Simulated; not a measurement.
# A Cd vacancy in spinel CdIn2S4, 55 atoms, charge −2, part 2 of 2

PAW. Earlier steps stand in the parts before.

## (4) The band

Input file in.yaml:

```yaml
crystal:
  lattice:
    - [10.849486, 0.000000, 0.000000]
    - [0.000000, 10.849486, 0.000000]
    - [0.000000, 0.000000, 10.849486]
  atoms:
    - { symbol: In, position: [0.500461, 0.000345, 0.000588] }
    - { symbol: In, position: [0.751049, 0.250812, 0.008627] }
    - { symbol: In, position: [0.750983, 0.007935, 0.251274] }
    - { symbol: In, position: [0.999547, 0.499310, 0.006570] }
    - { symbol: In, position: [0.250033, 0.749968, 0.000350] }
    - { symbol: In, position: [0.999327, 0.006333, 0.499634] }
    - { symbol: In, position: [0.506450, 0.499203, 0.499692] }
    - { symbol: In, position: [0.241932, 0.250066, 0.499322] }
    - { symbol: In, position: [0.242423, 0.499099, 0.250340] }
    - { symbol: In, position: [0.508271, 0.250808, 0.251248] }
    - { symbol: In, position: [0.750206, 0.741857, 0.499458] }
    - { symbol: In, position: [0.250076, 0.000054, 0.750226] }
    - { symbol: In, position: [0.750207, 0.498997, 0.742547] }
    - { symbol: In, position: [0.999306, 0.742079, 0.250384] }
    - { symbol: In, position: [0.999133, 0.250069, 0.742328] }
    - { symbol: In, position: [0.500161, 0.749910, 0.750234] }
    - { symbol: S, position: [0.508481, 0.008335, 0.240919] }
    - { symbol: S, position: [0.743983, 0.243569, 0.244409] }
    - { symbol: S, position: [0.508588, 0.240568, 0.008763] }
    - { symbol: S, position: [0.740733, 0.008373, 0.008742] }
    - { symbol: S, position: [0.006936, 0.506524, 0.241960] }
    - { symbol: S, position: [0.241874, 0.741706, 0.240211] }
    - { symbol: S, position: [0.009662, 0.741928, 0.007862] }
    - { symbol: S, position: [0.242136, 0.509522, 0.007799] }
    - { symbol: S, position: [0.009599, 0.007619, 0.742191] }
    - { symbol: S, position: [0.241695, 0.239887, 0.741841] }
    - { symbol: S, position: [0.006279, 0.241765, 0.506719] }
    - { symbol: S, position: [0.241903, 0.007614, 0.509806] }
    - { symbol: S, position: [0.262911, 0.258292, 0.258714] }
    - { symbol: S, position: [0.487170, 0.491604, 0.258351] }
    - { symbol: S, position: [0.486982, 0.258023, 0.491946] }
    - { symbol: S, position: [0.261949, 0.491206, 0.491683] }
    - { symbol: S, position: [0.507699, 0.509445, 0.742273] }
    - { symbol: S, position: [0.740019, 0.741603, 0.741979] }
    - { symbol: S, position: [0.507738, 0.741794, 0.509855] }
    - { symbol: S, position: [0.741860, 0.506219, 0.507043] }
    - { symbol: S, position: [0.758528, 0.762652, 0.258770] }
    - { symbol: S, position: [0.991802, 0.986897, 0.258369] }
    - { symbol: S, position: [0.991347, 0.761752, 0.491614] }
    - { symbol: S, position: [0.758139, 0.986809, 0.492055] }
    - { symbol: S, position: [0.758481, 0.258253, 0.763201] }
    - { symbol: S, position: [0.991510, 0.491282, 0.762153] }
    - { symbol: S, position: [0.991702, 0.258031, 0.987313] }
    - { symbol: S, position: [0.758201, 0.491533, 0.987383] }
    - { symbol: S, position: [0.259059, 0.758948, 0.759233] }
    - { symbol: S, position: [0.491335, 0.991195, 0.759226] }
    - { symbol: S, position: [0.491316, 0.758959, 0.991497] }
    - { symbol: S, position: [0.259081, 0.991219, 0.991498] }
    - { symbol: Cd, position: [0.374665, 0.874438, 0.374714] }
    - { symbol: Cd, position: [0.374613, 0.373934, 0.874868] }
    - { symbol: Cd, position: [0.123271, 0.127656, 0.127699] }
    - { symbol: Cd, position: [0.874302, 0.874382, 0.874922] }
    - { symbol: Cd, position: [0.627680, 0.623308, 0.127679] }
    - { symbol: Cd, position: [0.627593, 0.127637, 0.623281] }
    - { symbol: Cd, position: [0.123597, 0.623606, 0.623566] }
  symmetry: { detect: false }
kpoints:
  mp_grid: { grid: [1, 1, 1], shift: [0.25, 0.25, 0.25] }
hamiltonian:
  xc: pbesol
total_charge: -2
scf:
  occupations: { method: fermi_dirac, width: 0.01 }
neb:
  images: 5
  f_tol: 0.06
  max_iterations: 90
  relax_end_points: true
  final_atoms:
    - { symbol: In, position: [0.500461, 0.000345, 0.000588] }
    - { symbol: In, position: [0.751049, 0.250812, 0.008627] }
    - { symbol: In, position: [0.750983, 0.007935, 0.251274] }
    - { symbol: In, position: [0.999547, 0.499310, 0.006570] }
    - { symbol: In, position: [0.250033, 0.749968, 0.000350] }
    - { symbol: In, position: [0.999327, 0.006333, 0.499634] }
    - { symbol: In, position: [0.506450, 0.499203, 0.499692] }
    - { symbol: In, position: [0.241932, 0.250066, 0.499322] }
    - { symbol: In, position: [0.242423, 0.499099, 0.250340] }
    - { symbol: In, position: [0.508271, 0.250808, 0.251248] }
    - { symbol: In, position: [0.750206, 0.741857, 0.499458] }
    - { symbol: In, position: [0.250076, 0.000054, 0.750226] }
    - { symbol: In, position: [0.750207, 0.498997, 0.742547] }
    - { symbol: In, position: [0.999306, 0.742079, 0.250384] }
    - { symbol: In, position: [0.999133, 0.250069, 0.742328] }
    - { symbol: In, position: [0.500161, 0.749910, 0.750234] }
    - { symbol: S, position: [0.508481, 0.008335, 0.240919] }
    - { symbol: S, position: [0.743983, 0.243569, 0.244409] }
    - { symbol: S, position: [0.508588, 0.240568, 0.008763] }
    - { symbol: S, position: [0.740733, 0.008373, 0.008742] }
    - { symbol: S, position: [0.006936, 0.506524, 0.241960] }
    - { symbol: S, position: [0.241874, 0.741706, 0.240211] }
    - { symbol: S, position: [0.009662, 0.741928, 0.007862] }
    - { symbol: S, position: [0.242136, 0.509522, 0.007799] }
    - { symbol: S, position: [0.009599, 0.007619, 0.742191] }
    - { symbol: S, position: [0.241695, 0.239887, 0.741841] }
    - { symbol: S, position: [0.006279, 0.241765, 0.506719] }
    - { symbol: S, position: [0.241903, 0.007614, 0.509806] }
    - { symbol: S, position: [0.262911, 0.258292, 0.258714] }
    - { symbol: S, position: [0.487170, 0.491604, 0.258351] }
    - { symbol: S, position: [0.486982, 0.258023, 0.491946] }
    - { symbol: S, position: [0.261949, 0.491206, 0.491683] }
    - { symbol: S, position: [0.507699, 0.509445, 0.742273] }
    - { symbol: S, position: [0.740019, 0.741603, 0.741979] }
    - { symbol: S, position: [0.507738, 0.741794, 0.509855] }
    - { symbol: S, position: [0.741860, 0.506219, 0.507043] }
    - { symbol: S, position: [0.758528, 0.762652, 0.258770] }
    - { symbol: S, position: [0.991802, 0.986897, 0.258369] }
    - { symbol: S, position: [0.991347, 0.761752, 0.491614] }
    - { symbol: S, position: [0.758139, 0.986809, 0.492055] }
    - { symbol: S, position: [0.758481, 0.258253, 0.763201] }
    - { symbol: S, position: [0.991510, 0.491282, 0.762153] }
    - { symbol: S, position: [0.991702, 0.258031, 0.987313] }
    - { symbol: S, position: [0.758201, 0.491533, 0.987383] }
    - { symbol: S, position: [0.259059, 0.758948, 0.759233] }
    - { symbol: S, position: [0.491335, 0.991195, 0.759226] }
    - { symbol: S, position: [0.491316, 0.758959, 0.991497] }
    - { symbol: S, position: [0.259081, 0.991219, 0.991498] }
    - { symbol: Cd, position: [0.374665, 0.874438, 0.374714] }
    - { symbol: Cd, position: [0.374613, 0.373934, 0.874868] }
    - { symbol: Cd, position: [-0.125000, 0.375000, 0.375000] }
    - { symbol: Cd, position: [0.874302, 0.874382, 0.874922] }
    - { symbol: Cd, position: [0.627680, 0.623308, 0.127679] }
    - { symbol: Cd, position: [0.627593, 0.127637, 0.623281] }
    - { symbol: Cd, position: [0.123597, 0.623606, 0.623566] }
```

On the command line:

```bash
> dft run in.yaml --threads 8 --pin off --max-ram 118750MiB --runs-dir r --events-out ev --progress --plain --backend cuda --devices 0, --max-vram 170GiB
```

From the report of the run (the log itself wasn't saved):

```csv
item,value
plane waves,24885
k points,1
bands,326
electrons,542
SCF iterations of the last step,6
free energy (eV),-174029.9124
E at zero smearing (eV),-174029.9124
Fermi energy (eV),7.430
largest force (eV/Å),0.027 on atom 7
```

Wall time 23 s (1 × NVIDIA GB200 with 8 threads of Arm Neoverse-V2, shared host); peak host memory 2.8 GiB.

Images of the final band:

```csv
image,path (Å),energy (eV),Cd51: x,y,z (Å)
0,0.00,0.000,1.339,1.384,1.388
1,0.83,0.316,0.874,1.842,1.846
2,1.66,0.434,0.396,2.314,2.318
3,2.49,0.349,-0.047,2.757,2.761
4,3.31,0.443,-0.496,3.205,3.209
5,4.07,0.275,-0.930,3.634,3.638
6,4.80,0.000,-1.339,4.036,4.040
```

At the highest image the nearest atoms to Cd51 are S18 at 2.49 Å, S27 at 2.49 Å, S21 at 2.49 Å, S29 at 3.24 Å, S43 at 3.24 Å.

The barrier read from these images is 0.44 eV, at the single k point (¼, ¼, ¼) in a cell of 55 atoms.

## (5) Single point with HSE06

Input file in.yaml:

```yaml
crystal:
  lattice:
    - [10.849486, 0.000000, 0.000000]
    - [0.000000, 10.849486, 0.000000]
    - [0.000000, 0.000000, 10.849486]
  atoms:
    - { symbol: In, position: [0.493725, 0.999239, 0.999600] }
    - { symbol: In, position: [0.754432, 0.249389, 0.001067] }
    - { symbol: In, position: [0.754430, 0.000696, 0.249753] }
    - { symbol: In, position: [0.000737, 0.496504, 0.000481] }
    - { symbol: In, position: [0.250892, 0.757436, 0.999800] }
    - { symbol: In, position: [0.000733, 0.000116, 0.496867] }
    - { symbol: In, position: [0.506630, 0.499431, 0.499801] }
    - { symbol: In, position: [0.249315, 0.248595, 0.495368] }
    - { symbol: In, position: [0.249324, 0.495010, 0.248953] }
    - { symbol: In, position: [0.485683, 0.248413, 0.248777] }
    - { symbol: In, position: [0.749882, 0.742076, 0.499828] }
    - { symbol: In, position: [0.250895, 0.999439, 0.757792] }
    - { symbol: In, position: [0.749879, 0.499463, 0.742446] }
    - { symbol: In, position: [0.001141, 0.763708, 0.249167] }
    - { symbol: In, position: [0.001141, 0.248804, 0.764072] }
    - { symbol: In, position: [0.500348, 0.749200, 0.749561] }
    - { symbol: S, position: [0.509975, 0.009444, 0.241659] }
    - { symbol: S, position: [0.738788, 0.239343, 0.239710] }
    - { symbol: S, position: [0.509976, 0.241297, 0.009808] }
    - { symbol: S, position: [0.736888, 0.007727, 0.008091] }
    - { symbol: S, position: [0.010964, 0.510979, 0.239478] }
    - { symbol: S, position: [0.240131, 0.739969, 0.241363] }
    - { symbol: S, position: [0.008790, 0.740668, 0.009826] }
    - { symbol: S, position: [0.242512, 0.513759, 0.007676] }
    - { symbol: S, position: [0.008791, 0.009464, 0.741031] }
    - { symbol: S, position: [0.240130, 0.241002, 0.740330] }
    - { symbol: S, position: [0.010959, 0.239114, 0.511340] }
    - { symbol: S, position: [0.242510, 0.007316, 0.514118] }
    - { symbol: S, position: [0.247758, 0.257280, 0.257639] }
    - { symbol: S, position: [0.491017, 0.489633, 0.257733] }
    - { symbol: S, position: [0.491012, 0.257367, 0.489997] }
    - { symbol: S, position: [0.263682, 0.490863, 0.491224] }
    - { symbol: S, position: [0.508065, 0.507830, 0.741805] }
    - { symbol: S, position: [0.741306, 0.741312, 0.741677] }
    - { symbol: S, position: [0.508066, 0.741438, 0.508192] }
    - { symbol: S, position: [0.742431, 0.506018, 0.506387] }
    - { symbol: S, position: [0.759976, 0.758469, 0.258256] }
    - { symbol: S, position: [0.991956, 0.001341, 0.259656] }
    - { symbol: S, position: [0.991992, 0.758010, 0.490401] }
    - { symbol: S, position: [0.758374, 0.985612, 0.491759] }
    - { symbol: S, position: [0.759977, 0.257891, 0.758837] }
    - { symbol: S, position: [0.991991, 0.490037, 0.758374] }
    - { symbol: S, position: [0.991958, 0.259293, 0.001706] }
    - { symbol: S, position: [0.758377, 0.491395, 0.985980] }
    - { symbol: S, position: [0.259642, 0.757336, 0.757698] }
    - { symbol: S, position: [0.492856, 0.990484, 0.757461] }
    - { symbol: S, position: [0.492854, 0.757100, 0.990846] }
    - { symbol: S, position: [0.258586, 0.992756, 0.993114] }
    - { symbol: Cd, position: [0.372204, 0.876590, 0.374445] }
    - { symbol: Cd, position: [0.372203, 0.374081, 0.876953] }
    - { symbol: Cd, position: [0.954297, 0.295387, 0.295745] }
    - { symbol: Cd, position: [0.874215, 0.876196, 0.876557] }
    - { symbol: Cd, position: [0.628247, 0.622409, 0.123911] }
    - { symbol: Cd, position: [0.628250, 0.123551, 0.622771] }
    - { symbol: Cd, position: [0.127572, 0.622546, 0.622911] }
  symmetry: { detect: false }
kpoints:
  mp_grid: { grid: [1, 1, 1], shift: [0.25, 0.25, 0.25] }
hamiltonian:
  xc: hse06
total_charge: -2
scf:
  occupations: { method: fermi_dirac, width: 0.01 }
output:
  forces: true
  eigenvalues: true
  populations: true
  charged_corrections: { epsilon: 17 }
  eigenstates: { kpoints: [[0.25, 0.25, 0.25]], e_range: [-6.0, 6.0], localisation: true }
```

On the command line:

```bash
> dft run in.yaml --threads 8 --pin off --max-ram 118750MiB --runs-dir r --events-out ev --progress --plain --backend cuda --devices 0, --max-vram 170GiB
```

From the report of the run (the log itself wasn't saved):

```csv
item,value
plane waves,24885
k points,1
bands,326
electrons,542
SCF iterations,18
outer exchange loops,2
free energy (eV),-176338.6541
E at zero smearing (eV),-176338.6541
Fermi energy (eV),7.401
largest force (eV/Å),0.124 on atom 47
monopole term (eV),0.443
```

It took 18 s on 1 × NVIDIA GB200 with 8 threads of Arm Neoverse-V2, shared host; peak host memory 3.9 GiB.

At the single k point (¼, ¼, ¼) the filled levels end at 5.911 eV and the empty ones begin at 8.885 eV, a spacing of 2.97 eV.

Frontier states and how far they spread:

| level (eV) | spin | filling | atoms sharing it | main element | its share | largest atom |
| --- | --- | --- | --- | --- | --- | --- |
| -0.22 | both | 2.00 | 22.6 | S | 0.90 | S38 (0.10) |
| -0.18 | both | 2.00 | 24.2 | S | 0.90 | S36 (0.10) |
| -0.15 | both | 2.00 | 27.1 | S | 0.90 | – |
| -0.12 | both | 2.00 | 27.3 | S | 0.90 | – |
| -0.08 | both | 2.00 | 28.7 | S | 0.90 | – |
| 0.00 | both | 2.00 | 24.2 | S | 0.91 | – |
| 0.00 | both | 2.00 | 21.3 | S | 0.91 | S48 (0.13) |
| 2.97 | both | 0.00 | 21.8 | S | 0.52 | Cd51 (0.12) |

## (6) Summary of results

This closing draws on all 2 parts.

```
                   level         time  top filled to lowest empty (eV)
      PBEsol, relaxation  5.4 s (GPU)                             2.21
                   HSE06   18 s (GPU)                             3.30
HSE06, at the band's top   18 s (GPU)                             2.97
```

| quantity | value |
| --- | --- |
| relaxation | 5 recorded steps, 0.61 eV gained |
| largest shift | 0.13 Å (In13) |
| barrier forwards, backwards | 0.44, 0.44 eV |
| jump | Cd by 4.61 Å |
| band iterations | 5 |
| top less start by HSE06 | 0.49 eV |

Relaxation gains 0.61 eV, with shifts up to 0.13 Å (In13). The PBEsol barrier is 0.44 eV forwards and 0.44 eV back, about 17 times kT at 300 K, without charge corrections. The cell's size and k points aren't converged for it. The top is a first-order saddle. On the same two geometries HSE06 gives 0.49 eV. At the same k points, PBEsol gives a spacing 1.09 eV smaller than the 3.30 eV of HSE06. In a defect cell this spacing can involve defect levels, so it need not be the gap.
